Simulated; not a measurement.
# TiO2: the cost of one run

Computed with an electronic-structure code (DFT PBE+D3(BJ), scalar-relativistic, plane waves, PAW, unless a step's input says otherwise).

19 further runs of the same task are left out: 1 for a known fault of the program, 18 set aside as unsound or not needed.

### Step 1. The starting structure

The structure is trigonal, space group P-3m1 (No. 164). The conventional cell has a = 3.076 Å, b = 3.076 Å, c = 32.000 Å, α = 90.00°, β = 90.00°, γ = 120.00°. Ti (site symmetry -3m) has 6 O at 1.99 Å as nearest neighbours. O (site symmetry 3m) is surrounded by 3 Ti at 1.99 Å.

Structure file:

```cif
data_structure
_symmetry_space_group_name_H-M 'P 1'
_symmetry_Int_Tables_number 1
_cell_length_a 3.0760
_cell_length_b 3.0760
_cell_length_c 32.0000
_cell_angle_alpha 90.000
_cell_angle_beta 90.000
_cell_angle_gamma 120.000
_cell_volume 262.21
loop_
_atom_site_label
_atom_site_type_symbol
_atom_site_fract_x
_atom_site_fract_y
_atom_site_fract_z
_atom_site_occupancy
Ti1 Ti 0.00000 0.00000 0.50000 1
O1 O 0.33333 0.66667 0.52831 1
O2 O 0.66667 0.33333 0.47169 1
```

This is the geometry of the first run shown, built on a cell relaxed beforehand with the same method.

### Step 2. What is varied

Atoms count from 1 in the order of the input.

The lattice constant and the thickness of a sheet are varied, nothing relaxed.

- lattice constant a of the sheet (both vectors scaled alike): 7 values from 2.828 to 3.126 Å
- thickness: height of O2 above O3, all heights scaled alike: 7 values from 1.812 to 2.064 Å

Nothing else is relaxed. Points are written as (first, second).

### Step 3. Grid point (3.076 Å, 1.812 Å)

The sheet is isolated along c: the input cuts the Coulomb interaction between periodic copies.

The input, input.yaml:

```yaml
crystal:
  lattice:
    - [3.076, 0.0, 0.0]
    - [-1.538, 2.663894142, 0.0]
    - [0.0, 0.0, 32.0]
  atoms:
    - { symbol: Ti, position: [0.0, 0.0, 0.5] }
    - { symbol: O, position: [0.3333333333, 0.6666666667, 0.5283125] }
    - { symbol: O, position: [0.6666666667, 0.3333333333, 0.4716875] }
  periodic: [true, true, false]
basis:
  ecutwfc: 420
kpoints:
  mp_grid: { grid: [9, 9, 1] }
hamiltonian:
  xc: pbe
  pseudopotentials: { kind: paw, paw: { folder: soft_1 } }
  dispersion: d3bj
scf:
  occupations: { method: gaussian, width: 0.02 }
output:
  forces: true
  stress: true
  eigenvalues: true
```

Run with:

```console
$ dft run input.yaml --threads 1 --pin off --max-ram 3072MiB --backend cpu --events-out ev --progress --plain --runs-dir out
```

Q: Estimate wall time and peak memory on 1 thread of Intel Xeon 6975P-C (Granite Rapids), shared host.

About 2.5 s, with a peak of 0.51 GiB.
